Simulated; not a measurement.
**Co4Ru: one candidate of a structure search**

The task: take a trial cell of Co4Ru to zero force and stress.

Program: an electronic-structure code. Level of theory: DFT PBE, scalar-relativistic, plane waves, PAW. These are calculated values, not measurements.

## 1. The structure to begin with

The structure is orthorhombic, space group Amm2 (No. 38). The conventional cell has a = 4.645 Å, b = 5.784 Å, c = 4.392 Å, α = 90.00°, β = 90.00°, γ = 90.00°. Co (site symmetry m) is surrounded by 1 Co at 1.89 Å. Co (site symmetry m) has 2 Ru at 1.82 to 1.83 Å as nearest neighbours. Around Ru (site symmetry mm2) lie 4 Co at 1.82 to 1.83 Å.

Structure file:

```xyz
5
Lattice="4.6454 0.0000 0.0000 0.0000 2.8922 2.1961 0.0000 -2.8922 2.1961" Properties=species:S:1:pos:R:3 pbc="T T T"
Co    0.0000    0.9466    1.3680
Co    0.0000   -0.9466    1.3680
Co    2.3227    1.5579    2.7095
Co    2.3227   -1.5579    2.7095
Ru    2.3227    0.0000    1.7568
```

Recipe of the guess: random cell by space group and Wyckoff sites (Amm2, No. 38). Lengths come from tabulated atomic sizes and are only a guess.

## 2. Probe: one point on a coarse mesh

The input, input.yaml:

```yaml
crystal:
  lattice:
    - [4.64537186, 0.0, 0.0]
    - [0.0, 2.89222362, 2.19614233]
    - [0.0, -2.89222362, 2.19614233]
  atoms:
    - { symbol: Co, position: [0.0, 0.47510932, 0.14782292], spin: 3.0 }
    - { symbol: Co, position: [0.0, 0.14782292, 0.47510932], spin: 3.0 }
    - { symbol: Co, position: [0.5, 0.88619082, 0.3475436], spin: -3.0 }
    - { symbol: Co, position: [0.5, 0.3475436, 0.88619082], spin: -3.0 }
    - { symbol: Ru, position: [0.5, 0.39998293, 0.39998293] }
basis:
  ecutwfc: 420
kpoints:
  mp_grid: { grid: [4, 6, 6] }
hamiltonian:
  xc: pbe
scf:
  occupations: { method: gaussian, width: 0.1 }
  lower_state_search: "off"
output:
  forces: true
  stress: true
  eigenvalues: true
  populations: true
magnetization:
  spin_polarized: true
```

Run with:

```bash
> dft run input.yaml --threads 4 --pin off --max-ram 8192MiB --backend cpu --events-out ev --progress --plain --runs-dir out
```

What it wrote (excerpt; [...] marks lines left out):

```text
Warning: RAYON_NUM_THREADS=4 ignored (pool sized by the plan → 4); use --threads N
[...]
Pseudopotentials: kind: paw
Pseudopotential: Co, paw, valence charge 17, recommended cutoff 420 eV (normal), Co.paw
Pseudopotential: Ru, paw, valence charge 16, recommended cutoff 420 eV (normal), Ru.paw
Functional definition: PBE
[...]
Crystal: 5 atoms, lattice volume = 59.012 Å³
Basis set: ecut = 420 eV, 1161 PW (Γ), exchange–correlation on 64×50×50 points (8 copies of the dense FFT grid, shifted against one another)
Bands: 58, of which v1, the nominal top of the filled ones, is band 42 counted from 1 (41 counted from 0)
Symmetry: 4 space group operations
Space group: Amm2 (ITA 38), of the structure as read, at distance tolerance 3.9e-5 Å
Magnetic group: BNS 38.187 (UNI 285), of the structure as read, at distance tolerance 3.9e-5 Å
k-points: 39 of 144 (time reversal used)
[...]
WARN: the starting moments were not kept: 2 of 4 ended reversed and 2 kept their direction, counting a site from 0.1 of the cell's largest site moment. The largest reversed, site 2 (counted from 0, in the order of the report's site_moments_mub), started with -3.0 μB and closes at +1.8e-1 [...]
E sigma→0 (E₀):  -26367.451334 eV
Entropy (-TS):   -0.022140 eV (-4.428 meV/atom)
Fermi energy:    19.279265 eV
[...]
--- Forces (eV/Å), atoms counted from 1 ---
  atom   1  Co    -0.00000000     5.82272048    -0.07883658
  atom   2  Co     0.00000000    -5.82272048    -0.07883658
  atom   3  Co     0.00000000     1.35271147    -2.90627429
  atom   4  Co    -0.00000000    -1.35271147    -2.90627429
  atom   5  Ru     0.00000000     0.00000000     5.97023570
[...]
--- Stress (GPa, compression-positive) ---
       11.444395       0.000000       0.000000
        0.000000     203.872842       0.000000
        0.000000       0.000000     131.413694
  P = ⅓ Tr σ = 115.5770 GPa (1155.770 kbar)
--- Band table (eV; the first three rows and the last of 78) ---
[...]
--- Löwdin populations: 5 sites ---
  site symbol       q [e]    m [muB]
     0     Co     16.7383     1.6450
     1     Co     16.7383     1.6450
     2     Co     16.8559     0.1845
     3     Co     16.8559     0.1845
     4     Ru     16.0424     0.0627
  spilling = 0.009159 (of n_electrons = 84.000000)
```

Run time: 13 s. Hardware: 4 threads of Arm Neoverse V2, shared host; peak memory 0.51 GiB.

By site:

```tsv
atom	moment in the atom's sphere (μB)	Löwdin electrons
Co1	1.54	16.74
Co2	1.54	16.74
Co3	0.18	16.86
Co4	0.18	16.86
Ru5	0.04	16.04
```

The Löwdin counts miss 0.77 of the 84 electrons, which the atomic orbitals do not span, so they are no charges.

Read-out: pressure 115.6 GPa, largest force 5.97 eV/Å, gap on this mesh none (metal). A guess like this is first relaxed loosely on the coarse mesh.

(Continued in part 2 of 3.)
